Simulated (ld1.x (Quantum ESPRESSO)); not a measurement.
# A PAW potential for Re, from input to tests

Task: generate the file, and judge it by its errors in other configurations, its logarithmic derivatives, its ghosts and its cutoff.

Program: ld1.x (Quantum ESPRESSO) 7.5. Reference atom: LDA (PW92), scalar-relativistic, spherical and spin-unpolarised. All values are calculated.

## (1) The atom and the settings

Typed settings, in words:

```json
{
  "element": "rhenium (Re, Z = 75)",
  "type": "PAW",
  "frozen core": "[Kr] 4d10 4f14",
  "valence charge": "15",
  "reference configuration": "5s2 5p6 5d5 6s2 6p0",
  "partial waves": "5s (bound): rcut 1.35, rcutus 1.50 bohr; 6s (bound): rcut 1.35, rcutus 1.50 bohr; 5p (bound): rcut 1.70, rcutus 1.85 bohr; 6p (bound, empty): rcut 1.70, rcutus 1.85 bohr; 5d (bound): rcut 2.50, rcutus 2.70 bohr; 5d channel at 0.8 Ry: rcut 2.50, rcutus 2.70 bohr; 5f channel at 0.05 Ry: rcut 2.15, rcutus 2.40 bohr",
  "local potential": "all-electron potential smoothed inside 1.20 bohr (lloc = -1)",
  "core correction": "not asked for",
  "augmentation charge": "PSQ, inside the norm-conserving radii"
}
```

The nodes and maxima of the atom's own shells, from an earlier all-electron run, set the scale for the radii.

All-electron outer shells of the reference configuration (LDA (PW92), scalar-relativistic, ld1.x):

| shell | level (eV) | outermost node (bohr) | outermost maximum (bohr) |
| --- | --- | --- | --- |
| 4d | -255.17 | 0.21 | 0.44 |
| 5s | -85.51 | 0.52 | 0.93 |
| 5p | -47.21 | 0.56 | 1.06 |
| 4f | -42.59 | – | 0.41 |
| 6s | -6.15 | 1.24 | 2.54 |
| 5d | -5.57 | 0.62 | 1.43 |
| 6p | -1.43 | 1.48 | 3.61 |

## (2) The generation run

The input, Re.in:

```
 &input
   title='Re', zed=75., rel=1, dft='PW', iswitch=3,
   config='[Xe] 4f14 5d5 5f-2 6s2 6p0',
   nld=4, rlderiv=2.95, eminld=-8.0, emaxld=5.0, deld=0.04
 /
 &inputp
   pseudotype=3, lpaw=.true., tm=.true., lloc=-1, rcloc=1.20,
   nlcc=.false.,
   which_augfun='PSQ', rmatch_augfun_nc=.true.,
   file_pseudopw='Re.UPF', file_wfcaegen='ae.wfc', file_wfcncgen='nc.wfc', file_beta='beta', file_chi='chi', file_wfcusgen='us.wfc'
 /
7
5S  1  0   2.00   0.00  1.35  1.50  0.0
6S  2  0   2.00   0.00  1.35  1.50  0.0
5P  2  1   6.00   0.00  1.70  1.85  0.0
6P  3  1   0.00   0.00  1.70  1.85  0.0
5D  3  2   5.00   0.00  2.50  2.70  0.0
5D  3  2   0.00   0.80  2.50  2.70  0.0
5F  4  3  -2.00   0.05  2.15  2.40  0.0
 &test
   configts(1)='5s2 5p6 5d5 6s2 6p0'
 /
```

Command:

```bash
$ ld1.x < Re.in > Re.out
```

The output, Re.out (without the banner and most projector matrices):

```text
     Program LD1 v.7.5

     !!!!!!!!!!!!!!!!!!! WARNING !!!!!!!!!!!!!!!!!!!!!!!
     Message from routine ld1_readin:
     US requires at least two energies per channel 5F
     !!!!!!!!!!!!!!!!!!!!!!!!!!!!!!!!!!!!!!!!!!!!!!!!!!!
     --------------------------- All-electron run ----------------------------

     Re
     scalar relativistic calculation

     atomic number is 75.00
     dft =PW   lsd =0 sic =0 latt =0  beta=0.20 tr2=1.0E-14
     Exchange-correlation= PW
                           (   1   4   0   0   0   0   0)
     mesh =1275 r(mesh) = 100.23444 a.u. xmin = -7.00 dx = 0.01250
     1 Ry =  13.60569312 eV, c = 137.03599908

     n l     nl                  e(Ry)          e(Ha)          e(eV)
     1 0     1S 1( 2.00)     -5263.0788     -2631.5394    -71607.8356
     2 0     2S 1( 2.00)      -912.6057      -456.3028    -12416.6328
     2 1     2P 1( 6.00)      -796.6818      -398.3409    -10839.4083
     3 0     3S 1( 2.00)      -211.2500      -105.6250     -2874.2029
     3 1     3P 1( 6.00)      -177.0753       -88.5376     -2409.2319
     4 0     4S 1( 2.00)       -44.0350       -22.0175      -599.1272
     4 1     4P 1( 6.00)       -32.8216       -16.4108      -446.5602
     3 2     3D 1(10.00)      -138.2787       -69.1394     -1881.3781
     5 0     5S 1( 2.00)        -6.2847        -3.1424       -85.5082
     5 1     5P 1( 6.00)        -3.4700        -1.7350       -47.2117
     4 2     4D 1(10.00)       -18.7549        -9.3775      -255.1738
     4 3     4F 1(14.00)        -3.1306        -1.5653       -42.5939
     5 2     5D 1( 5.00)        -0.4094        -0.2047        -5.5705
     6 0     6S 1( 2.00)        -0.4523        -0.2262        -6.1545
     6 1     6P 1( 0.00)        -0.1053        -0.0527        -1.4328

     final scf error:  5.2E-15 reached in  29 iterations

     Etot =  -33365.202720 Ry,  -16682.601360 Ha, -453956.709200 eV

     Ekin =   36869.553368 Ry,   18434.776684 Ha,  501635.828701 eV
     Encl =  -82616.551411 Ry,  -41308.275706 Ha,-1124055.445381 eV
     Eh   =   13023.325192 Ry,    6511.662596 Ha,  177191.366010 eV
     Exc  =    -641.529869 Ry,    -320.764935 Ha,   -8728.458530 eV

     normalization and overlap integrals

     s(1S/1S) =  1.000000  <r> =   0.0180  <r2> =    0.0004  r(max) =   0.0112
     s(2S/2S) =  1.000000  <r> =   0.0763  <r2> =    0.0069  r(max) =   0.0644
     s(2P/2P) =  1.000000  <r> =   0.0684  <r2> =    0.0057  r(max) =   0.0527
     s(3S/3S) =  1.000000  <r> =   0.1976  <r2> =    0.0446  r(max) =   0.1818
     s(3P/3P) =  1.000000  <r> =   0.1980  <r2> =    0.0454  r(max) =   0.1795
     s(4S/4S) =  1.000000  <r> =   0.4408  <r2> =    0.2194  r(max) =   0.4148
     s(4P/4P) =  1.000000  <r> =   0.4689  <r2> =    0.2501  r(max) =   0.4306
     s(3D/3D) =  1.000000  <r> =   0.1793  <r2> =    0.0377  r(max) =   0.1470
     s(5S/5S) =  1.000000  <r> =   1.0347  <r2> =    1.2031  r(max) =   0.9347
     s(5P/5P) =  1.000000  <r> =   1.2075  <r2> =    1.6540  r(max) =   1.0592
     s(4D/4D) =  1.000000  <r> =   0.5002  <r2> =    0.2899  r(max) =   0.4415
     s(4F/4F) =  1.000000  <r> =   0.5805  <r2> =    0.4193  r(max) =   0.4148
     s(5D/5D) =  1.000000  <r> =   1.9303  <r2> =    4.5345  r(max) =   1.4298
     s(6S/6S) =  1.000000  <r> =   3.0545  <r2> =   10.6655  r(max) =   2.5409
     s(6P/6P) =  1.000000  <r> =   4.6108  <r2> =   24.9885  r(max) =   3.6057

     ------------------------ End of All-electron run ------------------------

     --------------------- Generating PAW atomic setup --------------------

      Generating local potential from pseudized AE potential:
      Matching radius rcloc =   1.2000

      Local pseudo, rcloc= 1.200 Estimated cut-off energy=    17.36 Ry

      Computing core charge for PAW:

       r > 0.82 : true rho core
       r < 0.82 : rho core = a sin(br)/r    a=  39.72  b=   3.22

      Integrated core pseudo-charge :  13.88
      Wfc-us  5S rcutus= 1.503  Estimated cut-off energy=    23.85 Ry
      Wfc-us  6S rcutus= 1.503  Estimated cut-off energy=    46.37 Ry
      Wfc-us  5P rcutus= 1.836  Estimated cut-off energy=    25.25 Ry
      Wfc-us  6P rcutus= 1.836  Estimated cut-off energy=    46.09 Ry
      Wfc-us  5D rcutus= 2.671  Estimated cut-off energy=    16.48 Ry
      Wfc-us  5D rcutus= 2.671  Estimated cut-off energy=    29.31 Ry
      Wfc-us  5F rcutus= 2.417  Estimated cut-off energy=    24.02 Ry

     Required augmentation: PSQ   radius:    2.700000

     Q pseudized with Bessel functions
     Expected ecutrho=     237.9091 due to l1=  0   l2=  3

     Estimated PAW energy = -775.532768 Ryd

     The PAW screened D coefficients
    24.86736     8.87768     0.00000     0.00000     0.00000     0.00000
     0.00000
     8.87768     3.20312     0.00000     0.00000     0.00000     0.00000
     0.00000
     0.00000     0.00000     3.30737     2.02751     0.00000     0.00000
     0.00000
     0.00000     0.00000     2.02751     0.84733     0.00000     0.00000
     0.00000
     0.00000     0.00000     0.00000     0.00000    -0.14958     0.50396
     0.00000
     0.00000     0.00000     0.00000     0.00000     0.50396     0.49617
     0.00000
     0.00000     0.00000     0.00000     0.00000     0.00000     0.00000
     0.02781

     The PAW descreened D coefficients (US)
     2.92728     0.31720     0.00000     0.00000     0.00000     0.00000
     0.00000
     0.31720     0.05503     0.00000     0.00000     0.00000     0.00000
     0.00000
     0.00000     0.00000     4.43539    -0.97637     0.00000     0.00000
     0.00000
     0.00000     0.00000    -0.97637    -0.86344     0.00000     0.00000
     0.00000
     0.00000     0.00000     0.00000     0.00000     5.15987     2.08759
     0.00000
     0.00000     0.00000     0.00000     0.00000     2.08759    -5.60963
     0.00000
     0.00000     0.00000     0.00000     0.00000     0.00000     0.00000
     0.39907

     ------------------- End of pseudopotential generation -------------------

     [... the all-electron block is printed once more ...]


     Computing logarithmic derivative in   2.93375
     Computing logarithmic derivative in   2.93375
     Computing the partial wave expansion
     R is outside the sphere for l=    0 j= 0.00
     R is outside the sphere for l=    0 j= 0.00
     R is outside the sphere for l=    1 j= 0.00
     R is outside the sphere for l=    1 j= 0.00
     R is outside the sphere for l=    2 j= 0.00
     R is outside the sphere for l=    2 j= 0.00
     R is outside the sphere for l=    3 j= 0.00

     ---------------------- Testing the pseudopotential ----------------------

     Re
     scalar relativistic calculation

     atomic number is 75.00   valence charge is 15.00
     dft = SLA  PW   NOGX NOGC   lsd =0 sic =0 latt =0  beta=0.20 tr2=1.0E-14
     mesh =1275 r(mesh) = 100.23444 xmin = -7.00 dx = 0.01250

     n l     nl             e AE (Ry)        e PS (Ry)    De AE-PS (Ry)
     1 0     5S   1( 2.00)       -6.28474       -6.28465       -0.00009
     2 1     5P   1( 6.00)       -3.47000       -3.46994       -0.00006
     3 2     5D   1( 5.00)       -0.40942       -0.40942       -0.00000
     2 0     6S   1( 2.00)       -0.45235       -0.45233       -0.00002
     3 1     6P   1( 0.00)       -0.10531       -0.10530       -0.00001

     eps = 7.1E-15  iter = 11

     Etot =  -33365.202720 Ry,  -16682.601360 Ha, -453956.709200 eV
     Etotps =  -775.532747 Ry,    -387.766374 Ha,  -10551.660567 eV

     Ekin =     292.114299 Ry,     146.057149 Ha,    3974.417504 eV
     Encl =    -553.321696 Ry,    -276.660848 Ha,   -7528.325194 eV
     Ehrt =     127.205099 Ry,      63.602549 Ha,    1730.713540 eV
     Ecxc =    -641.530449 Ry,    -320.765224 Ha,   -8728.466418 eV

     ---------------------- End of pseudopotential test ----------------------
```

Run time: 1.4 s. Hardware: 1 thread of Neoverse-V2, shared host. (Generation and the later configuration tests together.)

All-electron and pseudo partial waves u(r) = r·R(r), from the program's wave files:

```
r (bohr)    5s AE   5s PS    6s AE    6s PS
   0.135   0.4236  0.4419  -0.1298  -0.1929
   0.270  -0.3737  0.8381   0.1178  -0.3557
   0.405  -0.5515  1.1504   0.1580  -0.4649
   0.540   0.1085  1.3539  -0.0587  -0.5085
   0.675   0.7450  1.4408  -0.2440  -0.4873
   0.810   1.0879  1.4199  -0.3077  -0.4120
   0.945   1.1730  1.3140  -0.2663  -0.2991
   1.080   1.1004  1.1534  -0.1605  -0.1654
   1.215   0.9541  0.9698  -0.0263  -0.0249
   1.350   0.7871  0.7896   0.1121   0.1127
   1.485   0.6280  0.6280   0.2405   0.2405
   1.620   0.4895  0.4895   0.3518   0.3518
   1.755   0.3751  0.3751   0.4435   0.4435
   1.890   0.2838  0.2838   0.5157   0.5157
   2.025   0.2127  0.2127   0.5699   0.5699
   2.160   0.1581  0.1581   0.6081   0.6081
   2.295   0.1170  0.1170   0.6324   0.6324
   2.430   0.0861  0.0861   0.6452   0.6452
   2.565   0.0631  0.0631   0.6484   0.6484
   2.700   0.0461  0.0461   0.6440   0.6440
   2.835   0.0336  0.0336   0.6333   0.6333
   2.970   0.0244  0.0244   0.6177   0.6177
   3.105   0.0177  0.0177   0.5985   0.5985
   3.240   0.0128  0.0128   0.5766   0.5766
   3.375   0.0093  0.0093   0.5527   0.5527
   3.510   0.0067  0.0067   0.5275   0.5275
```

## (3) Transferability test

The input, Re.test.in:

```
 &input
   title='Re', zed=75., rel=1, dft='PW', iswitch=2,
   config='[Xe] 4f14 5d5 5f-2 6s2 6p0'
 /
 &test
   file_pseudo='Re.UPF', nconf=10,
   configts(1)='5s2 5p6 5d5 6s2 6p0',
   configts(2)='5s2 5p6 5d5 6s1 6p0',
   configts(3)='5s2 5p6 5d5 6s0 6p0',
   configts(4)='5s2 5p6 5d4 6s0 6p0',
   configts(5)='5s2 5p6 5d3 6s0 6p0',
   configts(6)='5s2 5p6 5d4 6s2 6p0',
   configts(7)='5s2 5p6 5d6 6s0 6p0',
   configts(8)='5s2 5p6 5d5.5 6s1.5 6p0',
   configts(9)='5s2 5p6 5d5 6s2 6p0', lsdts(9)=1,
   configts(10)='5s2 5p6 5d5 6s1 6p0', lsdts(10)=1
 /
```

Command:

```bash
$ ld1.x < Re.test.in > Re.test.out
```

Re.test.out, the pseudopotential blocks:

```text
     ---------------------- Testing the pseudopotential ----------------------

     Re
     scalar relativistic calculation

     atomic number is 75.00   valence charge is 15.00
     dft =SLA  PW   NOGX NOGC   lsd =0 sic =0 latt =0  beta=0.20 tr2=1.0E-14
     mesh =1275 r(mesh) = 100.23444 xmin = -7.00 dx = 0.01250

     n l     nl             e AE (Ry)        e PS (Ry)    De AE-PS (Ry)
     1 0     5S   1( 2.00)       -6.28474       -6.28465       -0.00009
     2 1     5P   1( 6.00)       -3.47000       -3.46994       -0.00006
     3 2     5D   1( 5.00)       -0.40942       -0.40942       -0.00000
     2 0     6S   1( 2.00)       -0.45235       -0.45233       -0.00002
     3 1     6P   1( 0.00)       -0.10531       -0.10530       -0.00001

     eps = 7.1E-15  iter = 11

     Etot =  -33365.202720 Ry,  -16682.601360 Ha, -453956.709200 eV
     Etotps =  -775.532747 Ry,    -387.766374 Ha,  -10551.660567 eV

     Ekin =     292.114299 Ry,     146.057149 Ha,    3974.417504 eV
     Encl =    -553.321696 Ry,    -276.660848 Ha,   -7528.325194 eV
     Ehrt =     127.205099 Ry,      63.602549 Ha,    1730.713540 eV
     Ecxc =    -641.530449 Ry,    -320.765224 Ha,   -8728.466418 eV

     ---------------------- End of pseudopotential test ----------------------

     ---------------------- Testing the pseudopotential ----------------------

     Re
     scalar relativistic calculation

     atomic number is 75.00   valence charge is 15.00
     dft =SLA  PW   NOGX NOGC   lsd =0 sic =0 latt =0  beta=0.20 tr2=1.0E-14
     mesh =1275 r(mesh) = 100.23444 xmin = -7.00 dx = 0.01250

     n l     nl             e AE (Ry)        e PS (Ry)    De AE-PS (Ry)
     1 0     5S   1( 2.00)       -6.86144       -6.85002       -0.01142  !
     2 1     5P   1( 6.00)       -4.04776       -4.03854       -0.00922  !
     3 2     5D   1( 5.00)       -0.97072       -0.96697       -0.00375
     2 0     6S   1( 1.00)       -0.95503       -0.95381       -0.00122
     3 1     6P   1( 0.00)       -0.52633       -0.52582       -0.00050

     eps = 3.1E-15  iter = 16

     Etot =  -33364.503888 Ry,  -16682.251944 Ha, -453947.201106 eV
     Etotps =  -774.834164 Ry,    -387.417082 Ha,  -10542.155857 eV
     dEtot_ae =       0.698832 Ry
     dEtot_ps =       0.698583 Ry,   Delta E=       0.000249 Ry

     Ekin =     292.126835 Ry,     146.063417 Ha,    3974.588068 eV
     Encl =    -544.805790 Ry,    -272.402895 Ha,   -7412.460385 eV
     Ehrt =     119.004650 Ry,      59.502325 Ha,    1619.140753 eV
     Ecxc =    -641.159860 Ry,    -320.579930 Ha,   -8723.424294 eV

     ---------------------- End of pseudopotential test ----------------------

     ---------------------- Testing the pseudopotential ----------------------

     Re
     scalar relativistic calculation

     atomic number is 75.00   valence charge is 15.00
     dft =SLA  PW   NOGX NOGC   lsd =0 sic =0 latt =0  beta=0.20 tr2=1.0E-14
     mesh =1275 r(mesh) = 100.23444 xmin = -7.00 dx = 0.01250

     n l     nl             e AE (Ry)        e PS (Ry)    De AE-PS (Ry)
     1 0     5S   1( 2.00)       -7.51490       -7.48743       -0.02748  !
     2 1     5P   1( 6.00)       -4.70057       -4.67803       -0.02254  !
     3 2     5D   1( 5.00)       -1.59687       -1.58685       -0.01002  !
     2 0     6S   1( 0.00)       -1.50179       -1.49767       -0.00412
     3 1     6P   1( 0.00)       -0.99775       -0.99537       -0.00238

     eps = 7.5E-15  iter = 22

     Etot =  -33363.278556 Ry,  -16681.639278 Ha, -453930.529614 eV
     Etotps =  -773.610972 Ry,    -386.805486 Ha,  -10525.513483 eV
     dEtot_ae =       1.924164 Ry
     dEtot_ps =       1.921775 Ry,   Delta E=       0.002389 Ry

     Ekin =     291.678225 Ry,     145.839112 Ha,    3968.484418 eV
     Encl =    -534.920577 Ry,    -267.460288 Ha,   -7277.965211 eV
     Ehrt =     110.393706 Ry,      55.196853 Ha,    1501.982885 eV
     Ecxc =    -640.762326 Ry,    -320.381163 Ha,   -8718.015575 eV

     ---------------------- End of pseudopotential test ----------------------
```

7 tests gave no usable energy difference (5s2 5p6 5d4 6s0 6p0; 5s2 5p6 5d3 6s0 6p0; 5s2 5p6 5d4 6s2 6p0; 5s2 5p6 5d6 6s0 6p0; others); the test run stopped with "negative rho".

Excitation and ionisation energies from 5s2 5p6 5d5 6s2 6p0, with the error of the potential.

| valence configuration | charge | ΔE all-electron (eV) | error AE − PS (meV) |
| --- | --- | --- | --- |
| 5s2 5p6 5d5 6s1 6p0 | +1 | 9.508 | +3.4 |
| 5s2 5p6 5d5 6s0 6p0 | +2 | 26.180 | +33 |

## (4) Logarithmic derivatives

Taken from the files of the generation run. The phase is arctan(r·u′/u) with u = r·R, unwrapped, with energies in Ry. A pole is an energy at which the radial function vanishes at the test radius. The pseudo phase is shifted by a multiple of π to meet the all-electron one at the reference energy. Levels narrower than the energy grid can be missing from the poles. Left out: p, d, where the overlap operator is not positive , so their phases aren't trusted. The last column is the largest difference on the grid between −1 and +1 Ry.

| channel | radius (bohr) | reference (Ry) | poles AE | poles PS | window around the reference with phases within 0.05 rad (Ry) | largest difference near zero (rad) |
| --- | --- | --- | --- | --- | --- | --- |
| s | 2.93 | -0.45 | -6.30, 1.06 | -6.30, 1.06, 3.99 | below 3.2 | 0.001 |
| f | 2.93 | 0.05 | -3.14, 3.04 | 2.97 | -3.1 to 4.2 | 0.002 |

Phases (rad) along the scan:

```
E (Ry)    f AE    f PS    s AE     s PS
 -8.00   1.455  -1.686   1.443    1.443
 -7.52   1.452  -1.689   1.438    1.438
 -7.04   1.449  -1.693   1.432    1.432
 -6.56   1.445  -1.697   1.424    1.424
 -6.08   1.440  -1.701  -1.715   -1.715
 -5.60   1.435  -1.706  -1.726   -1.726
 -5.12   1.430  -1.712  -1.736   -1.736
 -4.64   1.424  -1.718  -1.747   -1.747
 -4.16   1.417  -1.724  -1.760   -1.760
 -3.68   1.409  -1.732  -1.776   -1.776
 -3.20   1.397  -1.742  -1.797   -1.797
 -2.72  -1.752  -1.753  -1.827   -1.827
 -2.24  -1.766  -1.767  -1.871   -1.871
 -1.76  -1.784  -1.784  -1.945   -1.945
 -1.28  -1.806  -1.806  -2.104   -2.104
 -0.80  -1.837  -1.837  -2.625   -2.625
 -0.32  -1.882  -1.882  -3.974   -3.974
  0.16  -1.958  -1.958  -4.476   -4.476
  0.64  -2.111  -2.111  -4.637   -4.637
  1.12  -2.560  -2.566  -4.721   -4.722
  1.60  -3.801  -3.823  -4.781   -4.782
  2.08  -4.412  -4.425  -4.835   -4.838
  2.56  -4.609  -4.621  -4.897   -4.905
  3.04  -4.712  -4.726  -4.987   -5.015
  3.52  -4.790  -4.809  -5.155   -5.365
  4.00  -4.872  -4.907  -5.630   -7.878
  4.48  -4.997  -5.087  -6.828   -8.895
  4.96  -5.314  -5.740  -7.413  -10.341
```

## (5) Plane-wave convergence, by spherical Bessel functions

This step uses the generator's waves and projectors in a separate script. Basis: spherical Bessel functions vanishing at 20 bohr, q² up to the cutoff; potential fixed at the reference.

No cutoffs are read. The overlap operator is not positive in p, d (lowest eigenvalue -2.442), so the test is not defined there. The ghost test is not conclusive.

## (6) What came out

```
                                                quantity                                                value
                                                 cutoffs                                       not determined
                                            bound ghosts                                       not determined
                            largest test error (AE − PS)  +33 meV, for 5s2 5p6 5d5 6s0 6p0 (7 tests unsolved)
largest phase difference near zero energy, channels read                                            0.002 rad
         lowest eigenvalue of the overlap (Bessel basis)                                           -2.442 (d)
               density cutoff estimated by the generator                                               238 Ry
```

The overlap operator is not positive definite in p, d, so a plane-wave run would break down once the basis is large enough. The worst unpolarised test, 5s2 5p6 5d5 6s0 6p0, is off by 33 meV on 26.2 eV; by total energies transferability rates as fair where solved. The test run broke off, so later configurations gave nothing; the verdict rests on few tests. No cutoffs are read. Ghosts could not be judged. Near zero energy the phases of the channels with partial waves that could be evaluated agree within 0.002 rad. All of this concerns the isolated atom, not yet a solid.
